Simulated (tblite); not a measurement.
# CH5BrOSi (SMILES C[SiH](O)Br) at GFN2-xTB

Aim: the energy change on altering one bond length of CH5BrOSi at GFN2-xTB, from 2 runs. The job is set up through an ASE script.

The results are computed with tblite 0.8.0.

31 further runs of the same task are left out: 31 set aside as unsound or not needed.

## (1) The system as given

CH5BrOSi has 9 atoms, charge 0, and is taken as a singlet. SMILES: `C[SiH](O)Br`. The coordinates come from a PBE0-D4/def2-TZVP relaxation. This is one conformer, not always the lowest.

Bond lengths: C1–Si2 1.852 Å, Si2–O3 1.637 Å, Si2–Br4 2.235 Å, C1–H5 1.092 Å, C1–H6 1.093 Å, C1–H7 1.092 Å, Si2–H8 1.477 Å, O3–H9 0.958 Å. Some angles: C1–Si2–O3 113.4°, C1–Si2–Br4 107.6°, O3–Si2–Br4 109.6°, C1–Si2–H8 112.8°, O3–Si2–H8 105.6°, Br4–Si2–H8 107.6°, Si2–C1–H5 110.4°, Si2–C1–H6 110.0°, Si2–C1–H7 111.1°, Si2–O3–H9 118.4°.

## (2) Energy and forces at GFN2-xTB

File start.xyz:

```xyz
9

C     -0.516100     1.011300    -0.365300
Si    -0.062800    -0.654100     0.307500
O      1.369200    -0.668200     1.099800
Br     0.017000    -2.077700    -1.414100
H     -1.493800     0.972500    -0.851000
H     -0.558500     1.742900     0.446100
H      0.215100     1.350700    -1.102500
H     -1.054900    -1.172500     1.270800
H      2.173300    -0.551300     0.591600
```

File script.py:

```python
import json
import numpy as np
from ase.io import read
from tblite.ase import TBLite
from ase.units import Hartree
from ase.units import Debye

atoms = read("start.xyz")
start = atoms.get_positions()

atoms.calc = TBLite(
    method="GFN2-xTB",
    multiplicity=1,
    accuracy=0.1,
    spin_polarization=1.0,
)
print(f"Energy: {atoms.get_potential_energy() / Hartree:.6f} Eh")
print(f"Dipole: {np.linalg.norm(atoms.get_dipole_moment()) / Debye:.4f} D")
for a, q in zip(atoms, atoms.get_charges()):
    print(f"{a.symbol}{a.index + 1} {q:+.4f}")
print("Forces (eV/angstrom):")
for a, F in zip(atoms, atoms.get_forces()):
    print(f"{a.symbol:<2} {F[0]:11.6f} {F[1]:11.6f} {F[2]:11.6f}")
json.dump(dict(energy=atoms.get_potential_energy(), forces=atoms.get_forces().tolist(), dipole=atoms.get_dipole_moment().tolist(), charges=atoms.get_charges().tolist(),
               symbols=atoms.get_chemical_symbols(), start=start.tolist(), final=atoms.positions.tolist()), open("results.json", "w"))
```

The run is started by

```bash
python script.py
```

Standard output:

```text
------------------------------------------------------------
  cycle        total energy    energy error   density error
------------------------------------------------------------
      1     -14.33860802588  -1.4448984E+01   2.1980876E-01
      2     -14.59973154766  -2.6112352E-01   8.9979940E-02
      3     -14.64148110009  -4.1749552E-02   6.3904936E-02
      4     -14.65804457990  -1.6563480E-02   2.7137919E-02
      5     -14.65833346312  -2.8888322E-04   1.9816031E-02
      6     -14.65930937724  -9.7591411E-04   1.9745852E-02
      7     -14.66092912347  -1.6197462E-03   8.2203949E-03
      8     -14.66096193066  -3.2807191E-05   5.1765668E-03
      9     -14.66103103713  -6.9106471E-05   3.9585488E-03
     10     -14.66114227535  -1.1123822E-04   6.7427478E-04
     11     -14.66114140817   8.6717274E-07   5.4187855E-04
     12     -14.66114272342  -1.3152464E-06   1.4188109E-04
     13     -14.66114289112  -1.6770078E-07   4.4453065E-05
     14     -14.66114289543  -4.3039439E-09   2.5134674E-05
     15     -14.66114289508   3.4257575E-10   1.3013130E-05
     16     -14.66114289654  -1.4530723E-09   3.8140229E-06
     17     -14.66114289655  -1.2802204E-11   1.3883609E-06
------------------------------------------------------------

 total:                                   0.017 sec
Energy: -14.661143 Eh
Dipole: 4.8807 D
C1 -0.1963
Si2 +0.5698
O3 -0.4757
Br4 -0.2427
H5 +0.0329
H6 +0.0268
H7 +0.0408
H8 -0.0703
H9 +0.3146
Forces (eV/angstrom):
C    -0.177108    0.641408   -0.274912
Si    0.040109   -0.867034    0.945212
O    -0.342187   -0.046932   -0.556348
Br    0.048424    0.051959    0.104627
H     0.199182    0.149748    0.073369
H    -0.023104   -0.074708   -0.272757
H    -0.163324    0.105407    0.062011
H     0.447073    0.074546   -0.303968
H    -0.029065   -0.034394    0.222766
```

Wall time 1.3 s (1 thread of Intel Xeon at 2.70GHz, shared host).

## (3) The distorted shape at the same level

File xtb_job.py:

```python
import json
import numpy as np
from ase import Atoms
from ase.units import Bohr
from tblite.ase import TBLite
from ase.units import kJ, mol as mol_
from ase.units import Debye

molecule = Atoms(["C", "Si", "O", "Br", "H", "H", "H", "H", "H"], positions=Bohr * np.array([
    [-1.232258, 2.855174, -1.071718],
    [-0.118675, -1.236070, 0.581091],
    [2.587413, -1.262715, 2.078321],
    [0.032125, -3.926284, -2.672262],
    [-3.079844, 2.781853, -1.989558],
    [-1.312383, 4.237698, 0.461605],
    [0.149509, 3.496547, -2.464825],
    [-1.993472, -2.215704, 2.401464],
    [4.106942, -1.041806, 1.117962],
]))
start = molecule.get_positions()

molecule.calc = TBLite(
    method="GFN2-xTB",
    charge=0,
    multiplicity=1,
    accuracy=0.1,
    spin_polarization=1.0,
    verbosity=0,
)
print(f"Potential energy: {molecule.get_potential_energy() / (kJ / mol_):.6f} kJ/mol")
print(f"Dipole: {np.linalg.norm(molecule.get_dipole_moment()) / Debye:.4f} D")
print("Charges:", np.round(molecule.get_charges(), 4))
print("Forces (eV/angstrom):")
for a, F in zip(molecule, molecule.get_forces()):
    print(f"{a.symbol:<2} {F[0]:11.6f} {F[1]:11.6f} {F[2]:11.6f}")
json.dump(dict(energy=molecule.get_potential_energy(), forces=molecule.get_forces().tolist(), dipole=molecule.get_dipole_moment().tolist(), charges=molecule.get_charges().tolist(),
               symbols=molecule.get_chemical_symbols(), start=start.tolist(), final=molecule.positions.tolist()), open("results.json", "w"))
```

The run is started by

```bash
python xtb_job.py
```

Standard output:

```text
Potential energy: -38375.298409 kJ/mol
Dipole: 4.0141 D
Charges: [-0.18    0.5411 -0.4639 -0.2353  0.028   0.0229  0.0308 -0.054   0.3102]
Forces (eV/angstrom):
C     0.512416   -1.811379    0.709814
Si   -0.862397    2.394740   -0.344984
O    -0.480065    0.090945   -0.713647
Br    0.042288    0.210192    0.105911
H     0.287724   -0.297922    0.239407
H     0.094436   -0.483248   -0.074565
H    -0.036086   -0.355674    0.254865
H     0.473776    0.278282   -0.410671
H    -0.032092   -0.025936    0.233870
```

Run time: 0.33 s. Hardware: 1 thread of Intel Xeon at 2.70GHz, shared host.

## (4) Summary of results

At GFN2-xTB:

| quantity | value |
| --- | --- |
| first shape: total energy | -14.66114 Eh |
| first shape: dipole moment | 4.88 D |
| first shape: largest force on an atom | 1.283 eV/Å |
| distorted shape: total energy | -14.61638 Eh |
| distorted shape: dipole moment | 4.01 D |
| distorted shape: largest force on an atom | 2.569 eV/Å |
| energy change with the C1–Si2 bond stretched from 1.852 to 2.408 Å | 1.218 eV |

**Reading.** With the C1–Si2 bond stretched from 1.852 to 2.408 Å the energy rises by 1.22 eV (28 kcal/mol). The first shape isn't relaxed at this level, so the change isn't measured from a minimum. The largest force (first shape) is 1.28 eV/Å: the shape isn't a stationary point for this species at this level. Mulliken charges (distorted shape) run from -0.46 on O3 to +0.54 on Si2.
